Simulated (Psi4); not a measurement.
# CAM-B3LYP/def2-TZVP (core potential) run of IF (iodine monofluoride)

What is the energy change on altering one bond length of IF (iodine monofluoride) at CAM-B3LYP/def2-TZVP (core potential)? 

The calculation is run with Psi4 1.11.

11 further runs of the same task are left out: 11 that didn't finish.

## Step 1: The structure to begin with

IF: 2 atoms, total charge 0, spin state singlet. As SMILES, `FI`. Geometry: the measured bond length.

Bond lengths: F1–I2 1.910 Å.

## Step 2: Energy and gradient at CAM-B3LYP/def2-TZVP (core potential)

File job.json:

```json
{
  "schema_name": "qcschema_input",
  "schema_version": 1,
  "molecule": {
    "schema_name": "qcschema_molecule",
    "schema_version": 2,
    "symbols": ["F", "I"],
    "geometry": [0.0, 0.0, 0.0, 0.0, 0.0, 3.60892147],
    "molecular_charge": 0,
    "molecular_multiplicity": 1,
    "fix_symmetry": "c1",
    "fix_com": true,
    "fix_orientation": true
  },
  "driver": "gradient",
  "model": {
    "method": "cam-b3lyp",
    "basis": "def2-TZVP"
  },
  "keywords": {
    "reference": "rks",
    "puream": true,
    "e_convergence": 1e-09,
    "d_convergence": 1e-08,
    "scf_type": "pk",
    "dft_radial_points": 99,
    "dft_spherical_points": 590,
    "scf_properties": ["MAYER_INDICES", "WIBERG_LOWDIN_INDICES", "DIPOLE"]
  }
}
```

Command:

```console
psi4 --qcschema job.json -n 1 --memory 1600MB
```

stdout:

```text
[...]
    !!!  WARNING: ECP capability is in beta. Please check occupations closely.  !!!
[...]
  Running in c1 symmetry.
[...]
  Nuclear repulsion =   62.345496257085365
[...]
  Multiplicity = 1
[...]
  Nalpha       = 17
  Nbeta        = 17
[...]
    Number of basis functions: 81
[...]
   @RKS iter   1:  -397.40217590898317   -2.59627e+00   7.96295e-03 DIIS/ADIIS
[...]
   @RKS iter  10:  -397.54165631692769   -3.83693e-11   9.14091e-09 DIIS
[...]
    Orbital Energies [Eh]
    ---------------------
    Doubly Occupied:
       1A    -24.761948     2A     -6.975879     3A     -5.009485
       4A     -4.986747     5A     -4.986747     6A     -2.055595
       7A     -2.047761     8A     -2.047761     9A     -2.028689
      10A     -2.028689    11A     -1.260975    12A     -0.801085
      13A     -0.540319    14A     -0.515592    15A     -0.515592
      16A     -0.345828    17A     -0.345828
[...]
  @RKS Final Energy:  -397.54165631692769
   => Energetics <=
    Nuclear Repulsion Energy =             62.3454962570853652
    One-Electron Energy =                -781.0978111148665448
    Two-Electron Energy =                 345.2188920793191187
    DFT Exchange-Correlation Energy =     -24.0082335384656744
    Empirical Dispersion Energy =           0.0000000000000000
    VV10 Nonlocal Energy =                  0.0000000000000000
    Total Energy =                       -397.5416563169276856
[...]
 Multipole Moments:
 ------------------------------------------------------------------------------------
     Multipole            Electronic (a.u.)      Nuclear  (a.u.)        Total (a.u.)
 ------------------------------------------------------------------------------------
 L = 1.  Multiply by 2.5417464519 to convert [e a0] to [Debye]
 Dipole X            :          0.0000000            0.0000000            0.0000000
 Dipole Y            :          0.0000000            0.0000000            0.0000000
 Dipole Z            :        -89.4047677           90.2230367            0.8182690
 Magnitude           :                                                    0.8182690
[...]
  -Total Gradient:
     Atom            X                  Y                   Z
    ------   -----------------  -----------------  -----------------
       1       -0.000000000333    -0.000000001888    -0.001170667895
       2        0.000000000333     0.000000001888     0.001177212206
[...]
```

The result, in JSON:

```text
{
 "driver": "gradient",
 "model": {
  "method": "cam-b3lyp",
  "basis": "def2-TZVP"
 },
 "success": true,
 "return_result": [-3.3319924759315765e-10, -1.887922976295575e-09, -0.001170667894816596, 3.3327554291404087e-10, 1.8878771387171024e-09, 0.00117721220600972],
 "properties": {
  "calcinfo_nbasis": 81,
  "calcinfo_nmo": 81,
  "calcinfo_nalpha": 17,
  "calcinfo_nbeta": 17,
  "calcinfo_natom": 2,
  "nuclear_repulsion_energy": 62.345496257085365,
  "return_energy": -397.5416563169277,
  "return_gradient": [-3.3319924759315765e-10, -1.887922976295575e-09, -0.001170667894816596, 3.3327554291404087e-10, 1.8878771387171024e-09, 0.00117721220600972],
  "scf_one_electron_energy": -781.0978111148665,
  "scf_two_electron_energy": 345.2188920793191,
  "scf_xc_energy": -24.008233538465674,
  "scf_dipole_moment": [2.100430411213149e-10, 1.2018456438172094e-09, 0.8182690461803048],
  "scf_total_energy": -397.5416563169277,
  "scf_total_gradient": [-3.3319924759315765e-10, -1.887922976295575e-09, -0.001170667894816596, 3.3327554291404087e-10, 1.8878771387171024e-09, 0.00117721220600972],
  "scf_iterations": 10
 }
}
```

It took 20 s on 1 thread of AMD EPYC 7R43 (Zen 3), shared host; peak memory 0.52 GiB.

## Step 3: The distorted shape: the energy at CAM-B3LYP/def2-TZVP (core potential)

File calc.in:

```
memory 1600 MB

molecule {
  0 1
  F      0.000000     0.000000    -2.291741
  I      0.000000     0.000000     1.909759
  symmetry c1
  no_reorient
  no_com
}

set {
  basis                def2-TZVP
  puream               true
  e_convergence        1e-09
  d_convergence        1e-08
  scf_type             pk
  dft_radial_points    99
  dft_spherical_points 590
}

energy_value, wavefunction = energy('cam-b3lyp', return_wfn=True)
oeprop(wavefunction, 'WIBERG_LOWDIN_INDICES', 'QUADRUPOLE', 'DIPOLE', title='CAM-B3LYP')
print_variables()
```

Command:

```console
psi4 -i calc.in -o calc.out -n 1
```

calc.out:

```text
[...]
    !!!  WARNING: ECP capability is in beta. Please check occupations closely.  !!!
[...]
  Running in c1 symmetry.
[...]
  Nuclear repulsion =   28.338658193680828
[...]
  Multiplicity = 1
[...]
  Nalpha       = 17
  Nbeta        = 17
[...]
    Number of basis functions: 81
[...]
   @RKS iter   1:  -397.00809883962353   -2.69985e+00   1.05258e-02 ADIIS/DIIS
[...]
   @RKS iter  79:  -397.34578891346928   -1.19371e-11   9.68130e-09 DIIS
[...]
    Orbital Energies [Eh]
    ---------------------
    Doubly Occupied:
       1A    -24.703010     2A     -7.020659     3A     -5.055091
       4A     -5.030795     5A     -5.030795     6A     -2.098940
       7A     -2.092185     8A     -2.092185     9A     -2.072058
      10A     -2.072058    11A     -1.142706    12A     -0.838601
      13A     -0.414170    14A     -0.414170    15A     -0.402075
      16A     -0.402075    17A     -0.373777
[...]
  @RKS Final Energy:  -397.34578891346928
   => Energetics <=
    Nuclear Repulsion Energy =             28.3386581936808284
    One-Electron Energy =                -712.7704570456855890
    Two-Electron Energy =                 310.9702279323257130
    DFT Exchange-Correlation Energy =     -23.8842179937902976
    Empirical Dispersion Energy =           0.0000000000000000
    VV10 Nonlocal Energy =                  0.0000000000000000
    Total Energy =                       -397.3457889134692778
[...]
 Multipole Moments:
 ------------------------------------------------------------------------------------
     Multipole            Electronic (a.u.)      Nuclear  (a.u.)        Total (a.u.)
 ------------------------------------------------------------------------------------
 L = 1.  Multiply by 2.5417464519 to convert [e a0] to [Debye]
 Dipole X            :          0.0000001            0.0000000            0.0000001
 Dipole Y            :          0.0000016            0.0000000            0.0000016
 Dipole Z            :        -48.7471949           51.2461713            2.4989764
 Magnitude           :                                                    2.4989764
 L = 2.  Multiply by 1.3450342976 to convert [e a0^2] to [Debye ang]
 Quadrupole XX       :        -23.8316563            0.0000000          -23.8316563
 Quadrupole XY       :          0.0000000            0.0000000            0.0000000
[...]
```

Wall time 29 s (1 thread of AMD EPYC 7R43 (Zen 3), shared host); peak memory 0.47 GiB.

## Step 4: Results

At CAM-B3LYP/def2-TZVP (core potential):

```
                                                         quantity          value
                                        first shape: total energy  -397.54166 Eh
                                       first shape: dipole moment         2.08 D
                                         first shape: HOMO energy       -9.41 eV
                                         first shape: LUMO energy       -2.38 eV
                                       first shape: HOMO–LUMO gap        7.03 eV
                            first shape: largest force on an atom     0.061 eV/Å
                                    distorted shape: total energy  -397.34579 Eh
                                   distorted shape: dipole moment         6.35 D
                                     distorted shape: HOMO energy      -10.17 eV
                                     distorted shape: LUMO energy       -7.53 eV
                                   distorted shape: HOMO–LUMO gap        2.64 eV
energy change with the F1–I2 bond stretched from 1.910 to 4.202 Å       5.330 eV
```

In words: One bond (distorted shape) is far stretched, which a spin-restricted single reference describes badly; a broken-symmetry solution may lie lower. With the F1–I2 bond stretched from 1.910 to 4.202 Å the energy rises by 5.33 eV (514 kJ/mol). The first shape isn't relaxed at this level, so the change isn't measured from a minimum. A restricted reference can't describe the breaking bond well at this length.
